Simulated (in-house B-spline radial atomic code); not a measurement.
**Og⁶⁵⁺: convergence of RPA and G0W0 with the partial waves of the empty states**

How many partial waves does Og⁶⁵⁺ need? The cut on the empty states is raised step by step on a PBE0 start.

Method: RPA, second order, AC-SOSEX and G0W0 (contour deformation) on a scalar-relativistic mean field, all electrons; no spin-orbit coupling, Breit or QED terms, no two-electron picture change. Code: an in-house B-spline radial atomic code, version 1.

### Step 1. The atom as given

```
element        : oganesson (Z = 118)
charge         : +65
electrons      : 53
configuration  : [Kr] 4d10 4f7 (taken from the isoelectronic series)
Hamiltonian    : scalar-relativistic (spin-free one-electron X2C), finite nucleus
values of lmax : 5, 6, 7, 8, 9, 10, 11
```

The outer shells:

Og65+
```
[Kr] core
4d [↑↓][↑↓][↑↓][↑↓][↑↓]
4f [↑ ][↑ ][↑ ][↑ ][↑ ][↑ ][↑ ]
```

### Step 2. Lmax = 5

Input settings:

```ini
Z = 118
electrons = 53.0
configuration = [Kr] 4d10 4f7
hamiltonian = x2c
method = pbe0
lmax = 5
rms_radius = 6.1351936736526005
spin_polarised = True
box_radius = 1.73
intervals = 59
```

Started as:

```bash
$ python run_gw.py task.json out
```

task.json lists these runs, among others, and the program works through them in turn.

Main fields of the result record, rounded:

```text
status: converged
energies [hartree]:
  mean_field: -51086.6729
  exx_total: -51072.6629
  exchange: -641.1506802
  rpa: -5.5274351
  rpa_summed: -4.84268
  direct_second_order: -5.7580042
  second_order_exchange: 1.5750047
  sosex: 1.5450678
rpa_by_multipole [hartree]: [-1.29088, -1.87608, -0.843397, -0.513388, -0.202863, -0.0892847, -0.0217796, -0.00475627, -0.00025706]
polarisability [bohr^3: independent particles, RPA]: [0.00699008, 0.00577608]
gap [hartree]: 22.27627
levels [hartree]:
  - {"name": "4f up", "occ": 1, "e": -162.4154, "sx": -9.386003, "vxc": -7.693232, "sc": 0.1072719, "z": 0.9965271, "qp": -164.0266, "tail": -0.02572014}
  - {"name": "4d down", "occ": 1, "e": -182.6654, "sx": -8.300822, "vxc": -6.901725, "sc": 0.01478995, "z": 0.9961913, "qp": -184.07, "tail": -0.02021675}
  - {"name": "4p down", "occ": 1, "e": -211.4713, "sx": -10.16869, "vxc": -7.78458, "sc": -0.09273893, "z": 0.954361, "qp": -213.9638, "tail": -0.01557356}
  - {"name": "4f down", "occ": 0, "e": -160.3892, "sx": -3.962682, "vxc": -5.642933, "sc": -0.2170393, "z": 0.9966527, "qp": -158.9653, "tail": -0.03930942}
```

Wall time 3.9 s (1 thread, shared host).

In the record, exx_total is the Hartree-Fock functional on the start's orbitals, rpa_summed the RPA energy up to lmax and rpa the same with the tail beyond it, gap the smallest same-spin excitation energy of the start. For a level, e is the start's value, sx and sc the exchange and correlation self-energies, vxc the start's own term, z the quasi-particle weight, and qp = e + sx − vxc + sc + tail. Deeper levels of weight under 0.85 meet poles of the self-energy and are not shown.

The 4f↑ level moves from -4419.55 to -4463.39 eV (weight 1.00).

The largest part of the RPA energy comes from multipole 1 (39 % of the sum).

### Step 3. Lmax = 6

Changes to the settings of step 2:

```diff
@@ -5,3 +5,3 @@
 method = pbe0
-lmax = 5
+lmax = 6
 rms_radius = 6.1351936736526005
```

Results of the run:

```text
status: converged
energies [hartree]:
  mean_field: -51086.6729
  exx_total: -51072.6629
  exchange: -641.1506802
  rpa: -5.5209736
  rpa_summed: -5.0922957
  direct_second_order: -5.7453935
  second_order_exchange: 1.6099631
  sosex: 1.5800019
rpa_by_multipole [hartree]: [-1.29088, -1.87608, -0.843397, -0.577834, -0.293988, -0.144836, -0.0487478, -0.0139035, -0.00249646, -0.000139429]
polarisability [bohr^3: independent particles, RPA]: [0.00699008, 0.00577608]
gap [hartree]: 22.27627
levels [hartree]:
  - {"name": "4f up", "occ": 1, "e": -162.4154, "sx": -9.386003, "vxc": -7.693232, "sc": 0.09523535, "z": 0.9964973, "qp": -164.0336, "tail": -0.0206703}
  - {"name": "4d down", "occ": 1, "e": -182.6654, "sx": -8.300822, "vxc": -6.901725, "sc": 0.005146752, "z": 0.9961682, "qp": -184.076, "tail": -0.01656037}
  - {"name": "4p down", "occ": 1, "e": -211.4713, "sx": -10.16869, "vxc": -7.78458, "sc": -0.1014356, "z": 0.9544489, "qp": -213.9718, "tail": -0.01493571}
  - {"name": "4f down", "occ": 0, "e": -160.3892, "sx": -3.962682, "vxc": -5.642933, "sc": -0.2308729, "z": 0.9966236, "qp": -158.9636, "tail": -0.02375648}
```

It took 4.5 s on 1 thread, shared host.

G0W0 moves 4f↑ down by 44.0 eV, to -4463.58 eV.

### Step 4. Lmax = 7

Changes to the settings of step 3:

```diff
@@ -5,3 +5,3 @@
 method = pbe0
-lmax = 6
+lmax = 7
 rms_radius = 6.1351936736526005
```

Results of the run:

```text
status: converged
energies [hartree]:
  mean_field: -51086.6729
  exx_total: -51072.6629
  exchange: -641.1506802
  rpa: -5.5038546
  rpa_summed: -5.2274972
  direct_second_order: -5.7257957
  second_order_exchange: 1.6188144
  sosex: 1.5889213
rpa_by_multipole [hartree]: [-1.29088, -1.87608, -0.843397, -0.577834, -0.325043, -0.19632, -0.0790022, -0.0296122, -0.00777075, -0.0014788, -8.43734e-05]
polarisability [bohr^3: independent particles, RPA]: [0.00699008, 0.00577608]
gap [hartree]: 22.27627
levels [hartree]:
  - {"name": "4f up", "occ": 1, "e": -162.4154, "sx": -9.386003, "vxc": -7.693232, "sc": 0.08853932, "z": 0.9964868, "qp": -164.0333, "tail": -0.0136868}
  - {"name": "4d down", "occ": 1, "e": -182.6654, "sx": -8.300822, "vxc": -6.901725, "sc": -0.0008207998, "z": 0.9961596, "qp": -184.0776, "tail": -0.01219782}
  - {"name": "4p down", "occ": 1, "e": -211.4713, "sx": -10.16869, "vxc": -7.78458, "sc": -0.1070526, "z": 0.9545021, "qp": -213.974, "tail": -0.01148158}
  - {"name": "4f down", "occ": 0, "e": -160.3892, "sx": -3.962682, "vxc": -5.642933, "sc": -0.238482, "z": 0.9966136, "qp": -158.963, "tail": -0.01555318}
```

Wall time 5 s (1 thread, shared host).

Highest level 4f↑: -4419.55 eV in the start, -4463.57 eV after G0W0, weight 1.00.

### Step 5. Lmax = 8

Changes to the settings of step 4:

```diff
@@ -5,3 +5,3 @@
 method = pbe0
-lmax = 7
+lmax = 8
 rms_radius = 6.1351936736526005
```

Results of the run:

```text
status: converged
energies [hartree]:
  mean_field: -51086.6729
  exx_total: -51072.6629
  exchange: -641.1506802
  rpa: -5.4867807
  rpa_summed: -5.3043844
  direct_second_order: -5.7078388
  second_order_exchange: 1.6175177
  sosex: 1.5876961
rpa_by_multipole [hartree]: [-1.29088, -1.87608, -0.843397, -0.577834, -0.325043, -0.213661, -0.10717, -0.0474831, -0.0170921, -0.00475496, -0.000940232, -5.4601e-05]
polarisability [bohr^3: independent particles, RPA]: [0.00699008, 0.00577608]
gap [hartree]: 22.27627
levels [hartree]:
  - {"name": "4f up", "occ": 1, "e": -162.4154, "sx": -9.386003, "vxc": -7.693232, "sc": 0.0843039, "z": 0.9964823, "qp": -164.0339, "tail": -0.01004742}
  - {"name": "4d down", "occ": 1, "e": -182.6654, "sx": -8.300822, "vxc": -6.901725, "sc": -0.004415513, "z": 0.9961562, "qp": -184.0775, "tail": -0.008527544}
  - {"name": "4p down", "occ": 1, "e": -211.4713, "sx": -10.16869, "vxc": -7.78458, "sc": -0.1101334, "z": 0.9545321, "qp": -213.9729, "tail": -0.007308508}
  - {"name": "4f down", "occ": 0, "e": -160.3892, "sx": -3.962682, "vxc": -5.642933, "sc": -0.2430297, "z": 0.9966095, "qp": -158.9627, "tail": -0.01078818}
```

It took 5.6 s on 1 thread, shared host.

The 4f↑ level moves from -4419.55 to -4463.59 eV (weight 1.00).

### Step 6. Lmax = 9

Changes to the settings of step 5:

```diff
@@ -5,3 +5,3 @@
 method = pbe0
-lmax = 8
+lmax = 9
 rms_radius = 6.1351936736526005
```

Results of the run:

```text
status: converged
energies [hartree]:
  mean_field: -51086.6729
  exx_total: -51072.6629
  exchange: -641.1506802
  rpa: -5.4735253
  rpa_summed: -5.3500794
  direct_second_order: -5.6941833
  second_order_exchange: 1.6144894
  sosex: 1.5847181
rpa_by_multipole [hartree]: [-1.29088, -1.87608, -0.843397, -0.577834, -0.325043, -0.213661, -0.116748, -0.064114, -0.0279468, -0.0106284, -0.00308727, -0.000628265, -3.70376e-05]
polarisability [bohr^3: independent particles, RPA]: [0.00699008, 0.00577608]
gap [hartree]: 22.27627
levels [hartree]:
  - {"name": "4f up", "occ": 1, "e": -162.4154, "sx": -9.386003, "vxc": -7.693232, "sc": 0.08172112, "z": 0.9964803, "qp": -164.0334, "tail": -0.006977391}
  - {"name": "4d down", "occ": 1, "e": -182.6654, "sx": -8.300822, "vxc": -6.901725, "sc": -0.006524524, "z": 0.9961547, "qp": -184.0768, "tail": -0.005697522}
  - {"name": "4p down", "occ": 1, "e": -211.4713, "sx": -10.16869, "vxc": -7.78458, "sc": -0.111941, "z": 0.9545501, "qp": -213.9723, "tail": -0.004883189}
  - {"name": "4f down", "occ": 0, "e": -160.3892, "sx": -3.962682, "vxc": -5.642933, "sc": -0.2457428, "z": 0.9966077, "qp": -158.962, "tail": -0.007329465}
```

Wall time 6.1 s (1 thread, shared host).

Highest level 4f↑: -4419.55 eV in the start, -4463.58 eV after G0W0, weight 1.00.

### Step 7. Lmax = 10

Changes to the settings of step 6:

```diff
@@ -5,3 +5,3 @@
 method = pbe0
-lmax = 9
+lmax = 10
 rms_radius = 6.1351936736526005
```

Results of the run:

```text
status: converged
energies [hartree]:
  mean_field: -51086.6729
  exx_total: -51072.6629
  exchange: -641.1506802
  rpa: -5.4655015
  rpa_summed: -5.3787092
  direct_second_order: -5.686017
  second_order_exchange: 1.6120992
  sosex: 1.5823508
rpa_by_multipole [hartree]: [-1.29088, -1.87608, -0.843397, -0.577834, -0.325043, -0.213661, -0.116748, -0.0698242, -0.0380954, -0.0175998, -0.00699665, -0.00209355, -0.000435978, -2.60354e-05]
polarisability [bohr^3: independent particles, RPA]: [0.00699008, 0.00577608]
gap [hartree]: 22.27627
levels [hartree]:
  - {"name": "4f up", "occ": 1, "e": -162.4154, "sx": -9.386003, "vxc": -7.693232, "sc": 0.08007702, "z": 0.9964794, "qp": -164.033, "tail": -0.004984132}
  - {"name": "4d down", "occ": 1, "e": -182.6654, "sx": -8.300822, "vxc": -6.901725, "sc": -0.00782094, "z": 0.9961539, "qp": -184.0763, "tail": -0.003930127}
  - {"name": "4p down", "occ": 1, "e": -211.4713, "sx": -10.16869, "vxc": -7.78458, "sc": -0.1130719, "z": 0.9545614, "qp": -213.9719, "tail": -0.003428411}
  - {"name": "4f down", "occ": 0, "e": -160.3892, "sx": -3.962682, "vxc": -5.642933, "sc": -0.2473876, "z": 0.9966068, "qp": -158.9613, "tail": -0.004986328}
```

Run time: 6.6 s. Hardware: 1 thread, shared host.

The 4f↑ level moves from -4419.55 to -4463.57 eV (weight 1.00).

### Step 8. Lmax = 11

Changes to the settings of step 7:

```diff
@@ -5,3 +5,3 @@
 method = pbe0
-lmax = 10
+lmax = 11
 rms_radius = 6.1351936736526005
```

Results of the run:

```text
status: converged
energies [hartree]:
  mean_field: -51086.6729
  exx_total: -51072.6629
  exchange: -641.1506802
  rpa: -5.4603311
  rpa_summed: -5.3974207
  direct_second_order: -5.6807878
  second_order_exchange: 1.6099912
  sosex: 1.580256
rpa_by_multipole [hartree]: [-1.29088, -1.87608, -0.843397, -0.577834, -0.325043, -0.213661, -0.116748, -0.0698242, -0.041577, -0.0241336, -0.0116787, -0.00477082, -0.00146825, -0.000311788, -1.88281e-05]
polarisability [bohr^3: independent particles, RPA]: [0.00699008, 0.00577608]
gap [hartree]: 22.27627
levels [hartree]:
  - {"name": "4f up", "occ": 1, "e": -162.4154, "sx": -9.386003, "vxc": -7.693232, "sc": 0.07904002, "z": 0.9964788, "qp": -164.0326, "tail": -0.003486463}
  - {"name": "4d down", "occ": 1, "e": -182.6654, "sx": -8.300822, "vxc": -6.901725, "sc": -0.008661231, "z": 0.9961535, "qp": -184.076, "tail": -0.00282515}
  - {"name": "4p down", "occ": 1, "e": -211.4713, "sx": -10.16869, "vxc": -7.78458, "sc": -0.113815, "z": 0.954569, "qp": -213.9718, "tail": -0.002498237}
  - {"name": "4f down", "occ": 0, "e": -160.3892, "sx": -3.962682, "vxc": -5.642933, "sc": -0.2484246, "z": 0.9966064, "qp": -158.9608, "tail": -0.003486509}
```

Run time: 7.1 s. Hardware: 1 thread, shared host.

The 4f↑ level moves from -4419.55 to -4463.55 eV (weight 1.00).

### Step 9. All runs in one table

```tsv
lmax	level	mean field (eV)	G0W0 (eV)	weight	RPA (hartree)	RPA to lmax (hartree)	α, direct RPA (bohr³)	time
5	4f↑	-4419.55	-4463.39	0.997	-5.52744	-4.84268	0.005776	3.9 s
6	4f↑	-4419.55	-4463.58	0.996	-5.52097	-5.09230	0.005776	4.5 s
7	4f↑	-4419.55	-4463.57	0.996	-5.50385	-5.22750	0.005776	5 s
8	4f↑	-4419.55	-4463.59	0.996	-5.48678	-5.30438	0.005776	5.6 s
9	4f↑	-4419.55	-4463.58	0.996	-5.47353	-5.35008	0.005776	6.1 s
10	4f↑	-4419.55	-4463.57	0.996	-5.46550	-5.37871	0.005776	6.6 s
11	4f↑	-4419.55	-4463.55	0.996	-5.46033	-5.39742	0.005776	7.1 s
```

Times are single runs on a shared host.

### Step 10. Outcome

```
                                       quantity                       value
highest level, mean field (range over the runs)                 -4419.55 eV
      highest level, G0W0 (range over the runs)     -4463.59 to -4463.39 eV
                         RPA correlation energy    -5.527 to -5.460 hartree
                                      RPA+SOSEX  -3.9824 to -3.8801 hartree
```

**Reading.** At lmax = 5 the plain sum holds 88.7 % of the last extrapolated value, at lmax = 11 it holds 98.8 %. With the tail added, the runs differ from the last by up to 1.2 %, and from lmax = 8 on all values lie within 0.5 % of the last; the plain sum never reaches 99 %. The extrapolated value still moves by 5.2 millihartree in the last step, so it is not yet converged and the tail overshoots at low cuts. The G0W0 level varies by 0.20 eV over the range. The time rises from 3.9 s to 7.1 s. Spin-orbit coupling, which splits the 4f shell strongly in so heavy an element, is left out.
